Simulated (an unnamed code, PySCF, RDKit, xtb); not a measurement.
# CH8N3Nb: ranking a sample of isomers, part 2 of 2

A sample of isomers of CH8N3Nb is drawn. Aim: find which of them has the lowest free energy at 298.15 K, then its properties. The sample is small against all isomers, and the most stable one of this formula need not be in it. One structure proposed beforehand is put among the starts (marked given), to see whether the search confirms or beats it.

xtb, the unnamed code and PySCF; isolated molecules. Earlier steps stand in the parts before.

**10. c810 at MP2/def2-TZVPP**

File input.yaml:

```yaml
crystal:
  periodic: [false, false, false]
  atoms:
    - {symbol: C, position_ang: [-1.479507, 0.235498, -0.989251]}
    - {symbol: N, position_ang: [-0.511137, -0.484930, 1.908533]}
    - {symbol: N, position_ang: [1.370034, -1.404644, -0.290249]}
    - {symbol: "N", position_ang: [0.998844, 1.821452, 0.635806]}
    - {symbol: Nb, position_ang: [0.188214, 0.029859, 0.395503]}
    - {symbol: H, position_ang: [-2.209029, 0.982437, -0.634462]}
    - {symbol: H, position_ang: [-1.118056, 0.562195, -1.982687]}
    - {symbol: H, position_ang: [-2.013262, -0.720106, -1.123123]}
    - {symbol: H, position_ang: [-0.959745, -0.783411, 2.767524]}
    - {symbol: H, position_ang: [1.996269, -1.284758, -1.085092]}
    - {symbol: H, position_ang: [1.545857, -2.313404, 0.128974]}
    - {symbol: H, position_ang: [1.005037, 2.388841, 1.478734]}
    - {symbol: H, position_ang: [1.587118, 2.270429, -0.064684]}
basis:
  gaussian:
    orbitals: def2-TZVPP
correlation:
  method: mp2
  frozen_orbitals: {H: 0, Nb: 0, C: 1, "N": 1}
```

Started as:

```sh
dft run input.yaml --threads 2 --pin off --max-ram 6090MiB --events-out events.jsonl --progress --plain --runs-dir runs
```

What it wrote, shortened:

```text
Warning: RAYON_NUM_THREADS=2 ignored (pool sized by the plan → 2); use --threads N
Functional definition: HF
  name "HF"
[...]
1763 factors; integrals over basis functions are off by at most 1.1e-3 eV
[...]
mean field -7140.34358058 eV, -262.4027866877 hartree, gradient 2.6e-6 eV, S^2 0.000000; 1 other end points of the search recorded, 0 dependent functions left out
4 core orbitals not correlated: weight in the atoms' cores, before any rotation towards them, 1.000 or more for the frozen orbitals, at most 0.000 for the correlated occupied ones
reference -7140.34358058 eV, -262.4027866877 hartree; 20, 20 occupied and 268, 268 virtual orbitals, 1763 factors
second order -35.75808556 eV of doubles, -0.00000000 eV of singles
Total energy: -7176.10166614 eV, -263.7168720942 hartree
```

Wall time 10 s (2 threads of Arm Neoverse V2, shared host); peak memory 0.81 GiB.

**11. c591t at CCSD(T)/def2-SVP**

File input.yaml:

```yaml
crystal:
  periodic: [false, false, false]
  atoms:
    - {symbol: C, position_ang: [-1.386688, 1.494069, -0.012147]}
    - {symbol: "N", position_ang: [-0.356825, 0.533240, -0.253614]}
    - {symbol: "N", position_ang: [1.519374, -1.844807, 1.793618]}
    - {symbol: N, position_ang: [0.283186, 0.520515, -1.493657]}
    - {symbol: Nb, position_ang: [0.704044, -1.065045, 0.159855]}
    - {symbol: H, position_ang: [-1.008968, 2.534798, -0.049974]}
    - {symbol: H, position_ang: [-2.213901, 1.407198, -0.743876]}
    - {symbol: H, position_ang: [-1.802551, 1.320402, 0.990704]}
    - {symbol: H, position_ang: [0.126153, -2.390879, -0.900637]}
    - {symbol: H, position_ang: [1.337294, -1.692407, 2.782465]}
    - {symbol: H, position_ang: [2.280906, -2.522959, 1.718704]}
    - {symbol: H, position_ang: [0.869486, 1.335751, -1.685370]}
    - {symbol: H, position_ang: [-0.330914, 0.335325, -2.291270]}
basis:
  gaussian: {orbitals: def2-SVP}
total_charge: 0
magnetization: {spin_polarized: true, initial_magnetization: 2}
scf: {omitted_lower_state_checks: [cluster_reference]}
correlation: {method: ccsd_t, frozen_orbitals: {H: 0, Nb: 0, C: 1, "N": 1}}
```

Started as:

```sh
dft run input.yaml --threads 2 --pin off --max-ram 6090MiB --events-out events.jsonl --progress --plain --runs-dir runs
```

What it wrote, shortened:

```text
Warning: RAYON_NUM_THREADS=2 ignored (pool sized by the plan → 2); use --threads N
[... 2 set-up lines as earlier in the session ...]
[...]
1320 factors; integrals over basis functions are off by at most 1.5e-3 eV
[...]
mean field -7131.24440411 eV, -262.0683981201 hartree, gradient 2.5e-6 eV, S^2 2.025745; 4 other end points of the search recorded, 0 dependent functions left out
4 core orbitals not correlated: weight in the atoms' cores, before any rotation towards them, 1.000 or more for the frozen orbitals, at most 0.000 for the correlated occupied ones
reference -7131.24440411 eV, -262.0683981201 hartree; 21, 19 occupied and 102, 104 virtual orbitals, 1320 factors
second order -25.29937182 eV of doubles, -0.00000000 eV of singles
cycle   1  -25.61013391 eV  change   -3.1e-1 eV  update   1.5e-1
[...]
cycle  13  -26.57157034 eV  change   -4.7e-5 eV  update   4.2e-5
perturbative correction -0.92734201 eV, -0.0340791902 hartree
Total energy: -7158.74331646 eV, -263.0789645094 hartree
Checks for a lower state left out: cluster_reference
```

It took 3.2 min on 2 threads of Arm Neoverse V2, shared host; peak memory 2.4 GiB.

**12. Free energies and the winner**

Energies in kcal/mol from c810; G adds the thermal terms to the CCSD(T)/def2-SVP + MP2/def2-TZVPP - MP2/def2-SVP energy. The columns left of the relaxed level are at the tight-binding geometries.

```csv
label,SMILES,spin,r2SCAN-D4/def2-SVP,PBE0-D4/def2-SVP,HF/def2-SVP,MP2/def2-SVP,CCSD(T)/def2-SVP + MP2/def2-TZVPP - MP2/def2-SVP,G,share at equilibrium,T1
c810,[CH3][Nb](=[NH])([NH2])[NH2],singlet,0.0,0.0,0.0,0.0,0.0,0.0,100.0 %,0.020
c591t,[CH3][N]1[NH2][NbH]1[NH2] ‡,triplet,90.9,75.2,42.7,96.9,87.9,89.4,< 0.1 %,0.021
```

‡ marks the bonded skeleton alone, with all bonds drawn single: no Lewis structure was assigned that passes a check against the bond lengths.

Lowest found: c810, `[CH3][Nb](=[NH])([NH2])[NH2]`, a singlet. Bond lengths: C1–Nb5 2.177 Å, N2–Nb5 1.745 Å, N3–Nb5 1.981 Å, N4–Nb5 1.981 Å, C1–H6 1.103 Å, C1–H7 1.106 Å, C1–H8 1.103 Å, N2–H9 1.014 Å, N3–H10 1.019 Å, N3–H11 1.016 Å, N4–H12 1.016 Å, N4–H13 1.019 Å. Some angles: C1–Nb5–N2 105.8°, C1–Nb5–N3 107.8°, C1–Nb5–N4 107.8°, N2–Nb5–N3 109.0°, N2–Nb5–N4 109.0°, N3–Nb5–N4 116.9°, Nb5–C1–H6 111.5°, Nb5–C1–H7 110.4°, Nb5–C1–H8 111.5°, Nb5–N2–H9 177.4°.

```xyz
13

C    -1.4795    0.2355   -0.9893
N    -0.5111   -0.4849    1.9085
N     1.3700   -1.4046   -0.2902
N     0.9988    1.8215    0.6358
Nb    0.1882    0.0299    0.3955
H    -2.2090    0.9824   -0.6345
H    -1.1181    0.5622   -1.9827
H    -2.0133   -0.7201   -1.1231
H    -0.9597   -0.7834    2.7675
H     1.9963   -1.2848   -1.0851
H     1.5459   -2.3134    0.1290
H     1.0050    2.3888    1.4787
H     1.5871    2.2704   -0.0647
```

**13. Density, orbitals and dipole (PBE0/def2-TZVPD)**

File input.yaml:

```yaml
crystal:
  periodic: [false, false, false]
  atoms:
    - symbol: C
      position_ang: [-1.479507, 0.235498, -0.989251]
    - symbol: N
      position_ang: [-0.511137, -0.484930, 1.908533]
    - symbol: "N"
      position_ang: [1.370034, -1.404644, -0.290249]
    - symbol: N
      position_ang: [0.998844, 1.821452, 0.635806]
    - symbol: Nb
      position_ang: [0.188214, 0.029859, 0.395503]
    - symbol: H
      position_ang: [-2.209029, 0.982437, -0.634462]
    - symbol: H
      position_ang: [-1.118056, 0.562195, -1.982687]
    - symbol: H
      position_ang: [-2.013262, -0.720106, -1.123123]
    - symbol: H
      position_ang: [-0.959745, -0.783411, 2.767524]
    - symbol: H
      position_ang: [1.996269, -1.284758, -1.085092]
    - symbol: H
      position_ang: [1.545857, -2.313404, 0.128974]
    - symbol: H
      position_ang: [1.005037, 2.388841, 1.478734]
    - symbol: H
      position_ang: [1.587118, 2.270429, -0.064684]
basis:
  gaussian:
    orbitals: def2-TZVPD
hamiltonian:
  xc: pbe0
output: {forces: true, orbitals: {seedname: orbitals}}
```

Started as:

```sh
dft run input.yaml --threads 2 --pin off --max-ram 6090MiB --events-out events.jsonl --progress --plain --runs-dir runs
```

What it wrote, shortened:

```text
Warning: RAYON_NUM_THREADS=2 ignored (pool sized by the plan → 2); use --threads N
[... 2 set-up lines as earlier in the session ...]
[...]
1490 factors; their error is unknown
[...]
mean field -7186.10244764 eV, -264.0843940355 hartree, gradient 6.3e-6 eV, S^2 0.000000; 0 other end points of the search recorded, 0 dependent functions left out
[...]
reference -7186.10250329 eV, -264.0843960807 hartree; 24, 24 occupied and 236, 236 virtual orbitals, 1490 factors
[...]
Atom 8 at    -0.959745    -0.783411     2.767524 Å, force     0.108427     0.074777    -0.216151 eV/Å
Atom 9 at     1.996269    -1.284758    -1.085092 Å, force    -0.172071    -0.014188     0.210243 eV/Å
Atom 10 at     1.545857    -2.313404     0.128974 Å, force    -0.068793     0.267691    -0.098668 eV/Å
Atom 11 at     1.005037     2.388841     1.478734 Å, force    -0.016972    -0.183632    -0.228111 eV/Å
Atom 12 at     1.587118     2.270429    -0.064684 Å, force    -0.158318    -0.134510     0.175932 eV/Å
Dipole moment:     0.403177     0.070223    -0.083333 e Å
```

It took 11 s on 2 threads of Arm Neoverse V2, shared host; peak memory 0.78 GiB.

**14. Electronic excitations (TD-PBE0/def2-SVPD)**

An in-house driver calls PySCF's response routines at TD-PBE0/def2-SVPD; it has no typed input.

What it wrote:

```text
coarse grid: 48488 points
cycle   1  E = -260.9208845206  dE = -4.311e+00  |g| = 3.438e+00  |ddm| = 7.396e+00
cycle   2  E = -251.0584877163  dE =  9.862e+00  |g| = 6.768e+00  |ddm| = 4.264e+01
cycle   3  E = -263.2186572843  dE = -1.216e+01  |g| = 1.533e+00  |ddm| = 4.182e+01
cycle   4  E = -263.6069068158  dE = -3.882e-01  |g| = 1.006e+00  |ddm| = 2.814e+00
cycle   5  E = -263.8202476074  dE = -2.133e-01  |g| = 3.513e-01  |ddm| = 1.536e+00
cycle   6  E = -263.8443971986  dE = -2.415e-02  |g| = 1.459e-01  |ddm| = 4.485e-01
cycle   7  E = -263.8492975083  dE = -4.900e-03  |g| = 1.254e-02  |ddm| = 1.335e-01
cycle   8  E = -263.8493309007  dE = -3.339e-05  |g| = 6.771e-03  |ddm| = 2.427e-02
cycle   9  E = -263.8493411539  dE = -1.025e-05  |g| = 1.627e-03  |ddm| = 7.849e-03
cycle  10  E = -263.8493417675  dE = -6.136e-07  |g| = 4.930e-04  |ddm| = 3.114e-03
final grid: 101568 points
cycle  11  E = -263.8493849652  dE =  1.401e-07  |g| = 1.066e-03  |ddm| = 7.294e-03
cycle  12  E = -263.8493833207  dE =  1.645e-06  |g| = 2.855e-03  |ddm| = 3.669e-03
cycle  13  E = -263.8493852116  dE = -1.891e-06  |g| = 3.228e-04  |ddm| = 2.631e-03
cycle  14  E = -263.8493852354  dE = -2.377e-08  |g| = 3.580e-05  |ddm| = 3.237e-04
cycle  15  E = -263.8493852357  dE = -2.943e-10  |g| = 8.946e-06  |ddm| = 6.064e-05
converged SCF energy = -263.8493852357

Static polarisability (au): isotropic 83.551, principal 82.471 83.326 84.857

Singlet excitations
state   eV       nm        f      main configurations
  1   4.8463    255.8   0.00003   H->L 0.94
  2   5.1856    239.1   0.00736   H-1->L 0.55, H->L+1 0.31
  3   5.4351    228.1   0.00294   H-1->L+1 0.41, H-1->L+2 0.14, H-4->L 0.12
  4   5.5358    224.0   0.03971   H->L+1 0.48, H-1->L 0.31
  5   5.6238    220.5   0.00170   H-3->L 0.69, H-1->L+1 0.24
  6   5.6584    219.1   0.00550   H->L+2 0.54, H->L+3 0.36
  7   5.7857    214.3   0.00088   H-4->L 0.26, H-1->L+2 0.23, H-2->L+1 0.20
  8   5.8594    211.6   0.02079   H-2->L 0.69, H-3->L+1 0.10

Triplet excitations (Tamm-Dancoff, eV): 4.4831 4.5255 4.7635
```

The roots found:

```csv
excited state,energy (eV),strength
1,4.846,0.0000
2,5.186,0.0074
3,5.435,0.0029
4,5.536,0.0397
5,5.624,0.0017
6,5.658,0.0055
7,5.786,0.0009
8,5.859,0.0208
```

**15. The cation at the same geometry (PBE0/def2-TZVPD)**

File input.yaml:

```yaml
crystal:
  periodic: [false, false, false]
  atoms:
    - {symbol: C, position_ang: [-1.479507, 0.235498, -0.989251]}
    - {symbol: "N", position_ang: [-0.511137, -0.484930, 1.908533]}
    - {symbol: "N", position_ang: [1.370034, -1.404644, -0.290249]}
    - {symbol: "N", position_ang: [0.998844, 1.821452, 0.635806]}
    - {symbol: Nb, position_ang: [0.188214, 0.029859, 0.395503]}
    - {symbol: H, position_ang: [-2.209029, 0.982437, -0.634462]}
    - {symbol: H, position_ang: [-1.118056, 0.562195, -1.982687]}
    - {symbol: H, position_ang: [-2.013262, -0.720106, -1.123123]}
    - {symbol: H, position_ang: [-0.959745, -0.783411, 2.767524]}
    - {symbol: H, position_ang: [1.996269, -1.284758, -1.085092]}
    - {symbol: H, position_ang: [1.545857, -2.313404, 0.128974]}
    - {symbol: H, position_ang: [1.005037, 2.388841, 1.478734]}
    - {symbol: H, position_ang: [1.587118, 2.270429, -0.064684]}
basis:
  gaussian:
    orbitals: def2-TZVPD
total_charge: 1
magnetization:
  spin_polarized: true
  initial_magnetization: 1
hamiltonian:
  xc: {name: PBE0}
```

Started as:

```sh
dft run input.yaml --threads 2 --pin off --max-ram 6090MiB --events-out events.jsonl --progress --plain --runs-dir runs
```

What it wrote, shortened:

```text
Warning: RAYON_NUM_THREADS=2 ignored (pool sized by the plan → 2); use --threads N
[... 2 set-up lines as earlier in the session ...]
[...]
1490 factors; their error is unknown
[...]
mean field -7177.29076151 eV, -263.7605705431 hartree, gradient 5.8e-6 eV, S^2 0.790548; 7 other end points of the search recorded, 0 dependent functions left out
reference -7177.29080681 eV, -263.7605722077 hartree; 24, 23 occupied and 236, 237 virtual orbitals, 1490 factors
Total energy: -7177.29080681 eV, -263.7605722077 hartree
```

Wall time 63 s (2 threads of Arm Neoverse V2, shared host); peak memory 1.3 GiB.

Difference from the parent: 8.81 eV.

**16. The anion at the same geometry (PBE0/def2-TZVPD)**

File input.yaml:

```yaml
crystal:
  periodic: [false, false, false]
  atoms:
    - symbol: C
      position_ang: [-1.479507, 0.235498, -0.989251]
    - symbol: "N"
      position_ang: [-0.511137, -0.484930, 1.908533]
    - symbol: "N"
      position_ang: [1.370034, -1.404644, -0.290249]
    - symbol: N
      position_ang: [0.998844, 1.821452, 0.635806]
    - symbol: Nb
      position_ang: [0.188214, 0.029859, 0.395503]
    - symbol: H
      position_ang: [-2.209029, 0.982437, -0.634462]
    - symbol: H
      position_ang: [-1.118056, 0.562195, -1.982687]
    - symbol: H
      position_ang: [-2.013262, -0.720106, -1.123123]
    - symbol: H
      position_ang: [-0.959745, -0.783411, 2.767524]
    - symbol: H
      position_ang: [1.996269, -1.284758, -1.085092]
    - symbol: H
      position_ang: [1.545857, -2.313404, 0.128974]
    - symbol: H
      position_ang: [1.005037, 2.388841, 1.478734]
    - symbol: H
      position_ang: [1.587118, 2.270429, -0.064684]
basis:
  gaussian:
    orbitals: def2-TZVPD
total_charge: -1
hamiltonian:
  xc: pbe0
magnetization:
  spin_polarized: true
  initial_magnetization: 1
scf:
  lower_state_search: off
```

Started as:

```sh
dft run input.yaml --threads 2 --pin off --max-ram 6090MiB --events-out events.jsonl --progress --plain --runs-dir runs
```

What it wrote, shortened:

```text
Warning: RAYON_NUM_THREADS=2 ignored (pool sized by the plan → 2); use --threads N
[... 2 set-up lines as earlier in the session ...]
[...]
1490 factors; their error is unknown
[...]
mean field -7185.40085326 eV, -264.0586109175 hartree, gradient 5.3e-6 eV, S^2 0.750207; 0 other end points of the search recorded, 0 dependent functions left out
reference -7185.40090575 eV, -264.0586128466 hartree; 25, 24 occupied and 235, 236 virtual orbitals, 1490 factors
Total energy: -7185.40090575 eV, -264.0586128466 hartree
Checks for a lower state left out: stability, starts, cluster_reference, orbital_swaps, neighbouring_geometries, increment
```

It took 15 s on 2 threads of Arm Neoverse V2, shared host; peak memory 0.86 GiB.

Parent less the species with the added electron: -0.70 eV. In this basis the extra electron isn't bound at this geometry, so the number hangs on the basis; a diffuse state bound by the dipole can't be described by it.

**17. The triplet at the same geometry (PBE0/def2-TZVPD)**

input.yaml: that of step 16 with these lines changed.

```diff
@@ -1 +1,4 @@
+basis:
+  gaussian:
+    orbitals: def2-TZVPD
 crystal:
@@ -9,3 +12,3 @@
       position_ang: [1.370034, -1.404644, -0.290249]
-    - symbol: N
+    - symbol: "N"
       position_ang: [0.998844, 1.821452, 0.635806]
@@ -29,12 +32,6 @@
       position_ang: [1.587118, 2.270429, -0.064684]
-basis:
-  gaussian:
-    orbitals: def2-TZVPD
-total_charge: -1
-hamiltonian:
-  xc: pbe0
 magnetization:
   spin_polarized: true
-  initial_magnetization: 1
-scf:
-  lower_state_search: off
+  initial_magnetization: 2
+hamiltonian:
+  xc: {name: PBE0}
```

Started as:

```sh
dft run input.yaml --threads 2 --pin off --max-ram 6090MiB --events-out events.jsonl --progress --plain --runs-dir runs
```

What it wrote, shortened:

```text
Warning: RAYON_NUM_THREADS=2 ignored (pool sized by the plan → 2); use --threads N
[... 2 set-up lines as earlier in the session ...]
[...]
1490 factors; their error is unknown
[...]
mean field -7181.67004240 eV, -263.9215061473 hartree, gradient 4.0e-6 eV, S^2 2.013211; 7 other end points of the search recorded, 0 dependent functions left out
reference -7181.67009831 eV, -263.9215082020 hartree; 25, 23 occupied and 235, 237 virtual orbitals, 1490 factors
Total energy: -7181.67009831 eV, -263.9215082020 hartree
```

Run time: 1.9 min. Hardware: 2 threads of Arm Neoverse V2, shared host; peak memory 1.3 GiB.

It lies 4.43 eV above the singlet.

**18. Results**

This closing draws on all 2 parts.

| quantity | value |
| --- | --- |
| lowest structure found | [CH3][Nb](=[NH])([NH2])[NH2], singlet |
| next finalist | [CH3][N]1[NH2][NbH]1[NH2] ‡, triplet, 89.4 kcal/mol higher in G |
| share at equilibrium, among the finalists | 100.0 % |
| funnel | 8 starts, 4 minima at GFN2-xTB from these starts (6 with those found later), 6 screening runs, 3 relaxed, 2 ranked |
| dipole moment (PBE0/def2-TZVPD) | 2.01 D |
| HOMO energy (PBE0/def2-TZVPD) | -7.06 eV |
| LUMO energy (PBE0/def2-TZVPD) | -0.56 eV |
| HOMO–LUMO gap (PBE0/def2-TZVPD) | 6.49 eV |
| lowest excitation (TD-PBE0/def2-SVPD) | 4.85 eV (f = 0.000) |
| strongest of the states computed, same level | 5.54 eV (f = 0.040) |
| lowest triplet excitation, same level, Tamm-Dancoff | 4.48 eV |
| vertical ionisation energy | 8.81 eV |
| vertical electron affinity | -0.70 eV (unbound: the value depends on the basis) |
| vertical triplet less singlet | +4.43 eV |

In words: The lowest structure found is `[CH3][Nb](=[NH])([NH2])[NH2]`. Among the finalists first place is clear (89.4 kcal/mol); structures outside the list aren't covered. r2SCAN-D4/def2-SVP, PBE0-D4/def2-SVP, HF/def2-SVP and MP2/def2-SVP already put its bonding pattern lowest among the structures in one piece. Spin-orbit coupling, which matters for elements this heavy, is left out. The structure proposed beforehand is the winner. Lowest found is not proven lowest: the search is finite, and each finalist counts with one conformer. Only 1 drawn pattern was tried, so whole families of isomers are missing, and the result ranks this sample alone.

‡ marks the bonded skeleton alone, with all bonds drawn single: no Lewis structure was assigned that passes a check against the bond lengths.
